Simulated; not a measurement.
A first try at a rigid scan of one bond length of C2H4AlBr, SMILES Br[CH]1[CH2][AlH]1, using the Python package of the program (0.2.0).

`c2h4albr.xyz`
```text
8

Br   -1.94780    1.18020   -0.02130
C    -0.32760    0.46650   -0.65450
C     0.70660    0.35740    0.41720
Al    0.03010   -1.39510   -0.06380
H     0.06280    0.75790   -1.66960
H     0.44510    0.77680    1.42050
H     1.79850    0.54470    0.07250
H    -1.64780    1.18020   -0.02130
```

Notebook, run cell by cell (the value of a cell's last expression is shown):

In [1]:
```python
import dft as az
import numpy as np
```

In [2]:
```python
BASIS_SET = "def2-SVP"
FUNCTIONAL = "PBE"
```

In [3]:
```python
molecule = az.Crystal.molecule_from_extxyz("c2h4albr.xyz")
```

In [4]:
```python
symbols = [site.symbol for site in molecule.cartesian_sites]
start = np.array([site.position_ang for site in molecule.cartesian_sites])
axis = (start[7] - start[3]) / np.linalg.norm(start[7] - start[3])
moving = [7]
lengths, energies = [1.36, 1.48, 1.61, 1.77, 2.01, 2.41, 2.89, 3.53], []
for length in lengths:
    xyz = start.copy()
    xyz[moving] += (length - np.linalg.norm(start[7] - start[3])) * axis
    point = az.Crystal.molecule()
    for symbol, place in zip(symbols, xyz):
        point = point.atom(symbol, place.tolist())
    job = point.calculation()
    job = job.basis(gaussian=BASIS_SET)
    job = job.functional(FUNCTIONAL)
    report = job.run(threads=1).report
    energies.append(report["free_energy_ev"])
    print(f"r = {length:6.3f} A  E = {energies[-1]:.5f} eV  <S^2> = {abs(report['mean_field']['state']['spin_squared']):.3f}")
```
```text
r =  1.360 A  E = -78746.61859 eV  <S^2> = 0.000
r =  1.480 A  E = -78746.77809 eV  <S^2> = 0.000
r =  1.610 A  E = -78746.58475 eV  <S^2> = 0.000
r =  1.770 A  E = -78746.02682 eV  <S^2> = 0.000
r =  2.010 A  E = -78744.42893 eV  <S^2> = 0.000
r =  2.410 A  E = -78732.22659 eV  <S^2> = 0.000
r =  2.890 A  E = -78612.12119 eV  <S^2> = 0.000
r =  3.530 A  E = -78573.99583 eV  <S^2> = 0.000
```

In [5]:
```python
print("energy above the lowest point (eV):", [round(e - min(energies), 3) for e in energies])
```
```text
energy above the lowest point (eV): [0.16, 0.0, 0.193, 0.751, 2.349, 14.552, 134.657, 172.782]
```

The session ran to its end, but the result can't be trusted. Why?

The fault: two atoms almost overlap. The change:

```diff
--- c2h4albr.xyz
+++ c2h4albr.xyz
@@ -10 +10 @@
-H    -1.64780    1.18020   -0.02130
+H    -0.67550   -2.74540    0.44310
```

Run as a notebook:

(earlier cells as before)

In [4]:
```python
symbols = [site.symbol for site in molecule.cartesian_sites]
start = np.array([site.position_ang for site in molecule.cartesian_sites])
axis = (start[7] - start[3]) / np.linalg.norm(start[7] - start[3])
moving = [7]
lengths, energies = [1.36, 1.48, 1.61, 1.77, 2.01, 2.41, 2.89, 3.53], []
for length in lengths:
    xyz = start.copy()
    xyz[moving] += (length - np.linalg.norm(start[7] - start[3])) * axis
    point = az.Crystal.molecule()
    for symbol, place in zip(symbols, xyz):
        point = point.atom(symbol, place.tolist())
    job = point.calculation()
    job = job.basis(gaussian=BASIS_SET)
    job = job.functional(FUNCTIONAL)
    report = job.run(threads=1).report
    energies.append(report["free_energy_ev"])
    print(f"r = {length:6.3f} A  E = {energies[-1]:.5f} eV  <S^2> = {abs(report['mean_field']['state']['spin_squared']):.3f}")
```
```text
r =  1.360 A  E = -78750.25560 eV  <S^2> = 0.000
r =  1.480 A  E = -78750.63064 eV  <S^2> = 0.000
r =  1.610 A  E = -78750.71282 eV  <S^2> = 0.000
r =  1.770 A  E = -78750.54208 eV  <S^2> = 0.000
r =  2.010 A  E = -78750.02013 eV  <S^2> = 0.000
r =  2.410 A  E = -78749.00395 eV  <S^2> = 0.000
r =  2.890 A  E = -78747.99520 eV  <S^2> = 0.000
r =  3.530 A  E = -78747.13101 eV  <S^2> = 0.000
```

In [5]:
```python
print("energy above the lowest point (eV):", [round(e - min(energies), 3) for e in energies])
```
```text
energy above the lowest point (eV): [0.457, 0.082, 0.0, 0.171, 0.693, 1.709, 2.718, 3.582]
```

What to keep in mind:
- Total energies depend on the basis set; only differences at equal settings carry meaning.
- The rest of the molecule is held rigid at a force-field or estimated start geometry, and the basis set is modest; single-reference methods fail as a bond breaks.
- The orbitals are restricted, so S² is zero by construction.
- Toward dissociation an unrestricted state can lie under the restricted one, by tenths of an eV for polar bonds under a functional and by 1 to 2 eV or more for others.
- It ran for 28 s on 1 thread of Arm Neoverse V1, on a shared host, peak memory 0.2 GiB.
